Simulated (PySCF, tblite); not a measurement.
# C₆H₈BrFSi: geometry, infrared bands and NMR shifts

Wanted: the infrared bands and NMR shifts of C₆H₈BrFSi (`C=C[C@@H]1C(Br)=CC[Si@@H]1F`), by calculation.

The runs use tblite 0.8.0 and PySCF 2.14.0, with density-fitted response routines of our own; the level of theory stands in each step. All values are computed, except where a source is named. Atoms count from 0, in the outputs and in this text.

**1. The starting structure**

17 atoms, charge 0, multiplicity 1; geometry from: force field or distance geometry start.

Bonds of the start (Å): C0–C1 1.35, C1–C2 1.50, C2–C3 1.54, C3–Br4 1.85, C3–C5 1.35, C5–C6 1.51, C6–Si7 1.90, Si7–F8 1.60, Si7–C2 1.97, C0–H9 1.08, C0–H10 1.08, C1–H11 1.10, C2–H12 1.09, C5–H13 1.08, C6–H14 1.10, C6–H15 1.09, Si7–H16 1.49.

**2. Relaxing the molecule with GFN2-xTB**

What the job is given:

```
{"job": {"kind": "relax", "xc": "GFN2-xTB", "basis": "xTB"}, "charge": 0, "multiplicity": 1}
C      2.786000     0.296500    -0.895600
C      1.697100     0.225400    -0.108400
C      0.297600     0.041200    -0.603000
C     -0.646600     1.189700    -0.209900
Br    -0.267900     2.878200    -0.859200
C     -1.731100     0.923200     0.557300
C     -1.990600    -0.496200     0.985400
Si    -0.602500    -1.525100     0.187900
F      0.320700    -2.172600     1.327900
H      2.693200     0.243000    -1.971500
H      3.766800     0.428600    -0.474700
H      1.842800     0.289000     0.981200
H      0.252900    -0.096200    -1.683500
H     -2.417100     1.702900     0.853400
H     -1.957000    -0.574200     2.081100
H     -2.974200    -0.827800     0.644800
H     -1.077000    -2.513700    -0.823200
```

Run with:

```
$ OMP_NUM_THREADS=1 python probes_run.py task.json out
```

The driver reads the jobs from task.json and runs them one after another.

Standard output:

```text
step      E/eV     max force
  0    -747.47642    2.279
  1    -747.57072    1.240
  2    -747.61519    0.441
  3    -747.63319    0.315
  4    -747.64603    0.325
  5    -747.65310    0.240
  6    -747.66221    0.222
  7    -747.66870    0.181
  8    -747.67210    0.189
  9    -747.67525    0.144
 10    -747.67751    0.123
 11    -747.67933    0.092
 12    -747.68079    0.084
 13    -747.68223    0.105
 14    -747.68359    0.086
 15    -747.68465    0.070
 16    -747.68535    0.061
 17    -747.68589    0.061
 18    -747.68636    0.059
 19    -747.68670    0.049
 20    -747.68691    0.042
 21    -747.68709    0.035
 22    -747.68730    0.039
 23    -747.68752    0.045
 24    -747.68770    0.028
 25    -747.68784    0.028
 26    -747.68798    0.034
 27    -747.68815    0.049
 28    -747.68832    0.042
 29    -747.68843    0.019
 30    -747.68849    0.016
 31    -747.68855    0.026
 32    -747.68862    0.030
 33    -747.68868    0.019
 34    -747.68872    0.015
 35    -747.68876    0.021
 36    -747.68882    0.030
 37    -747.68889    0.033
 38    -747.68895    0.020
 39    -747.68898    0.014
 40    -747.68902    0.016
 41    -747.68905    0.021
 42    -747.68909    0.018
 43    -747.68912    0.013
 44    -747.68913    0.013
 45    -747.68916    0.017
 46    -747.68920    0.026
 47    -747.68925    0.028
 48    -747.68931    0.019
 49    -747.68937    0.018
 50    -747.68941    0.016
 51    -747.68947    0.024
 52    -747.68954    0.025
 53    -747.68961    0.020
 54    -747.68965    0.015
 55    -747.68969    0.016
 56    -747.68974    0.020
 57    -747.68979    0.018
 58    -747.68984    0.018
 59    -747.68988    0.017
 60    -747.68992    0.019
 61    -747.68998    0.021
 62    -747.69004    0.021
 63    -747.69011    0.022
 64    -747.69020    0.026
 65    -747.69030    0.027
 66    -747.69040    0.030
 67    -747.69048    0.019
 68    -747.69054    0.016
 69    -747.69058    0.015
 70    -747.69062    0.017
 71    -747.69066    0.015
 72    -747.69068    0.014
 73    -747.69070    0.010
```

Relaxation path: (not every step is listed)

```tsv
step	energy from step 0 (eV)	largest force (eV/Å)
0	0.0000	2.2794
1	-0.0943	1.2404
2	-0.1388	0.4407
3	-0.1568	0.3151
4	-0.1696	0.3254
5	-0.1767	0.2395
6	-0.1858	0.2219
7	-0.1923	0.1812
8	-0.1957	0.1892
14	-0.2072	0.0857
20	-0.2105	0.0416
26	-0.2116	0.0345
32	-0.2122	0.0297
38	-0.2125	0.0196
44	-0.2127	0.0131
50	-0.2130	0.0158
56	-0.2133	0.0197
62	-0.2136	0.0208
68	-0.2141	0.0158
69	-0.2142	0.0151
70	-0.2142	0.0173
71	-0.2142	0.0154
72	-0.2143	0.0139
73	-0.2143	0.0103
```

Distances of close pairs at the start and the end, largest changes first:

```tsv
bond	before (Å)	after (Å)	change (Å)
C3–Br4	1.848	1.909	+0.061
C2–Si7	1.972	1.920	-0.052
Si7–H16	1.492	1.450	-0.042
C2–C3	1.538	1.501	-0.036
C3–C5	1.355	1.323	-0.031
C0–C1	1.346	1.320	-0.025
C1–H11	1.101	1.082	-0.019
Si7–F8	1.603	1.615	+0.012
```

The end geometry stands in the next job.

**3. Harmonic vibrations with GFN2-xTB**

What the job is given:

```
{"job": {"kind": "ir", "xc": "GFN2-xTB", "basis": "xTB"}, "charge": 0, "multiplicity": 1}
C      2.730033     0.227397    -0.870605
C      1.646287     0.272507    -0.118029
C      0.256891     0.049369    -0.627501
C     -0.660885     1.156932    -0.197033
Br    -0.228141     2.918547    -0.792535
C     -1.715059     0.917035     0.566376
C     -1.974581    -0.503806     0.974877
Si    -0.586736    -1.498197     0.132904
F      0.366805    -2.180539     1.243870
H      2.679783     0.026279    -1.928764
H      3.712185     0.389880    -0.461666
H      1.720008     0.480515     0.941310
H      0.290690     0.013057    -1.720481
H     -2.385998     1.693979     0.898597
H     -1.949107    -0.588977     2.063572
H     -2.980209    -0.793832     0.668675
H     -0.928964    -2.568117    -0.783476
```

Standard output:

```text
mode    cm-1     km/mol
  1      29.8      2.59
  2      53.2      0.19
  3     121.6      4.76
  4     152.1      3.83
  5     185.5      4.96
  6     198.8      1.32
  7     232.8      1.01
  8     253.2      1.70
  9     316.6     12.19
 10     380.2      4.54
 11     451.7     12.99
 12     529.1     18.69
 13     562.3     91.84
 14     618.2     13.15
 15     629.4    118.81
 16     701.7     20.63
 17     731.3     36.30
 18     742.9     21.79
 19     804.4     92.78
 20     831.3     67.85
 21     844.9    182.78
 22     890.9     15.14
 23     946.3     38.12
 24    1009.8     14.17
 25    1020.3      8.00
 26    1041.1     22.60
 27    1084.4      6.28
 28    1112.4     62.49
 29    1175.3     42.20
 30    1216.8      3.18
 31    1230.8      2.02
 32    1261.5     19.22
 33    1299.7      9.84
 34    1413.3      4.68
 35    1447.7      8.39
 36    1684.1     22.09
 37    1705.0      9.34
 38    2383.5    286.44
 39    2937.1     21.53
 40    2957.3     15.60
 41    2986.9     17.27
 42    3060.7     19.19
 43    3093.5     26.35
 44    3096.9     19.63
 45    3129.8     34.19
```

Which atoms move in the most intense modes:

```tsv
cm⁻¹	km/mol	atoms
562	91.8	H16 85 %
629	118.8	H16 79 %
804	92.8	H13 16 %, C2 15 %, C5 14 %, C6 11 %
831	67.8	H13 35 %, Si7 14 %
845	182.8	Si7 32 %, F8 23 %, H13 17 %
1112	62.5	C2 47 %, C1 19 %, H11 14 %
1175	42.2	H12 59 %, C2 20 %
2384	286.4	H16 97 %
```

**4. NMR shieldings: PBE0/pcSseg-1**

Settings changed since step 3:

```diff
@@ -1,2 +1,2 @@
-{"job": {"kind": "ir", "xc": "GFN2-xTB", "basis": "xTB"}, "charge": 0, "multiplicity": 1}
+{"job": {"kind": "nmr", "xc": "PBE0", "basis": "pcSseg-1"}, "charge": 0, "multiplicity": 1}
 C      2.730033     0.227397    -0.870605
```

With the program's defaults for keys left out, this is: GIAO PBE0/pcSseg-1 NMR shielding, non-relativistic, gas phase.

Standard output:

```text
coarse grid: 69904 points
cycle   1  E = -3195.7621660541  dE = -1.378e-02  |g| = 9.312e-01  |ddm| = 4.062e+00
cycle   2  E = -3195.7025586083  dE =  5.961e-02  |g| = 9.730e-01  |ddm| = 1.210e+00
cycle   3  E = -3195.8436336886  dE = -1.411e-01  |g| = 2.445e-01  |ddm| = 8.677e-01
cycle   4  E = -3195.8523073255  dE = -8.674e-03  |g| = 7.963e-02  |ddm| = 2.272e-01
cycle   5  E = -3195.8536212296  dE = -1.314e-03  |g| = 2.730e-02  |ddm| = 9.541e-02
cycle   6  E = -3195.8537902577  dE = -1.690e-04  |g| = 6.465e-03  |ddm| = 2.765e-02
cycle   7  E = -3195.8537999503  dE = -9.693e-06  |g| = 1.141e-03  |ddm| = 6.653e-03
final grid: 146832 points
cycle   8  E = -3195.8537773237  dE =  1.485e-07  |g| = 1.455e-03  |ddm| = 3.218e-03
cycle   9  E = -3195.8537768369  dE =  4.868e-07  |g| = 2.062e-03  |ddm| = 3.350e-03
cycle  10  E = -3195.8537778618  dE = -1.025e-06  |g| = 1.760e-04  |ddm| = 1.893e-03
cycle  11  E = -3195.8537778680  dE = -6.215e-09  |g| = 3.389e-05  |ddm| = 2.016e-04
cycle  12  E = -3195.8537778682  dE = -2.105e-10  |g| = 8.833e-06  |ddm| = 3.175e-05
converged SCF energy = -3195.8537778682

GIAO shielding tensors (ppm)
atom      isotropic    diamagn.    paramagn.     s11        s22        s33       span
  0 C       62.940     252.612    -189.672    -49.850     80.801    157.869    207.719
  1 C       42.796     254.438    -211.642    -78.578     52.935    154.031    232.609
  2 C      136.974     251.542    -114.568    119.032    140.603    151.286     32.255
  3 C       36.289     256.122    -219.833    -57.607     79.391     87.084    144.691
  4 Br    2033.775    3121.617   -1087.842   1479.287   1767.319   2854.719   1375.431
  5 C       48.315     252.812    -204.496    -54.507     70.084    129.369    183.875
  6 C      163.616     256.822     -93.206    151.160    158.819    180.870     29.710
  7 Si     321.043     877.778    -556.734    285.175    323.120    354.835     69.660
  8 F      373.511     468.237     -94.726    362.299    366.040    392.192     29.893
  9 H       26.227      30.885      -4.658     22.011     25.861     30.809      8.798
 10 H       26.239      28.468      -2.229     22.667     25.340     30.709      8.042
 11 H       25.900      31.559      -5.659     22.591     26.160     28.949      6.358
 12 H       29.033      32.457      -3.423     26.313     28.289     32.497      6.183
 13 H       25.414      31.550      -6.136     21.557     24.554     30.131      8.575
 14 H       29.703      29.892      -0.189     25.920     26.778     36.411     10.490
 15 H       29.849      29.048       0.801     25.352     27.415     36.780     11.428
 16 H       26.200      28.451      -2.251     22.737     24.087     31.777      9.040
```

Wall time 2 min (1 thread of Intel Xeon at 2.50GHz, shared host); peak memory 1 GiB.

The references, computed at this level on geometries of the same kind, shield at (ppm): ¹H TMS 31.72, ¹³C TMS 186.9, ²⁹Si TMS 349.2, ¹⁹F CFCl3 170.9, ⁷⁹Br HBr 2622. Their shielding less the atom's gives the shift. The references are single molecules in the gas phase, so shifts against H2O, NH3, PH3, H3PO4 or CFCl3 are not on the usual liquid scales and can be off by tens of ppm.

```tsv
atoms	environment	σ (ppm)	δ (ppm)	δ scaled to CDCl3
C3	fully substituted alkene carbon	36.3	150.6	130.3
C1	alkene CH	42.8	144.1	138.8
C5	alkene CH	48.3	138.6	133.4
C0	terminal =CH2 carbon	62.9	124.0	119.1
C2	allylic sp3 CH bonded to Si	137.0	50.0	46.8
C6	allylic sp3 CH2 bonded to Si	163.6	23.3	20.8
H13	hydrogen on an alkene CH	25.41	6.30	6.05
H11	hydrogen on an alkene CH	25.90	5.82	5.59
H16	hydrogen on a silicon bonded to 2 C, F, in a 5-membered ring	26.20	5.52	–
H9	hydrogen on a terminal =CH2 carbon	26.23	5.49	5.28
H10	hydrogen on a terminal =CH2 carbon	26.24	5.48	5.27
H12	hydrogen on an allylic sp3 CH bonded to Si	29.03	2.68	2.64
H14	hydrogen on an allylic sp3 CH2 bonded to Si	29.70	2.01	2.00
H15	hydrogen on an allylic sp3 CH2 bonded to Si	29.85	1.87	1.87
Br4	bromine bonded to C	2034	588	–
Si7	silicon bonded to 2 C, F, H, in a 5-membered ring	321.0	28.1	–
F8	fluorine bonded to Si	373.5	-202.6	–
```

The scaled column applies a straight-line fit of computed shieldings to shifts measured in CDCl3, with any fitted terms for Cl, Br or S neighbours, and one for carbons that bear F (root-mean-square error 0.16 ppm for H, 1.9 ppm for C).

The run also stored atomic charges by several schemes (e):

```tsv
atoms	Mulliken	IAO	Hirshfeld	ESP fit
C0	-0.12	-0.32	-0.10	-0.45
C1	-0.15	-0.12	-0.05	-0.20
C2	-0.46	-0.41	-0.12	0.12
C3	-0.19	-0.07	0.00	-0.41
Br4	-0.08	-0.01	-0.03	-0.01
C5	-0.01	-0.15	-0.06	0.09
C6	-0.52	-0.58	-0.16	-0.27
Si7	1.15	1.23	0.47	0.60
F8	-0.42	-0.53	-0.20	-0.31
```

Mayer bond orders: C0–C1 1.97, C1–C2 0.99, C2–C3 1.01, C3–Br4 1.05, C3–C5 1.80, C5–C6 1.04, C6–Si7 0.88, Si7–F8 0.94, Si7–C2 0.81.

Ring of atoms C2, C3, C5, C6, Si7: NICS(0) -1.8, NICS(1) -2.5, NICS(1)zz -0.2 ppm (means of both faces).

**5. Results**

```
                                 quantity                                               value
strongest single infrared mode (GFN2-xTB)                               2384 cm⁻¹, 286 km/mol
             zero-point energy (GFN2-xTB)                                       75.1 kcal/mol
   ¹³C shifts against TMS (PBE0/pcSseg-1)          150.6, 144.1, 138.6, 124.0, 50.0, 23.3 ppm
    ¹H shifts against TMS (PBE0/pcSseg-1)  6.30, 5.82, 5.52, 5.49, 5.48, 2.68, 2.01, 1.87 ppm
  ⁷⁹Br shifts against HBr (PBE0/pcSseg-1)                                             588 ppm
  ²⁹Si shifts against TMS (PBE0/pcSseg-1)                                            28.1 ppm
 ¹⁹F shifts against CFCl3 (PBE0/pcSseg-1)                                          -202.6 ppm
```

In words: Relaxing lowered the energy by 0.214 eV in 73 steps; the close pair that moved most is C3–Br4, from 1.848 to 1.909 Å. All 45 modes are real, so the xTB geometry is a minimum. The strongest single mode, at 2384 cm⁻¹, moves mainly H16. Unscaled tight-binding wavenumbers are off by several per cent, some by more. Its intensities can rank the bands wrongly. C3 stands next to heavy halogen, whose spin-orbit shielding this run leaves out, so the computed shift lies too far downfield, most of all for carbon beside Br or I. At PBE0/pcSseg-1: The widest tensor belongs to Br4: span 1375 ppm, with a paramagnetic part of -1088 ppm. Spin-orbit coupling is left out, which matters for shieldings and couplings at and beside the heavy atoms.
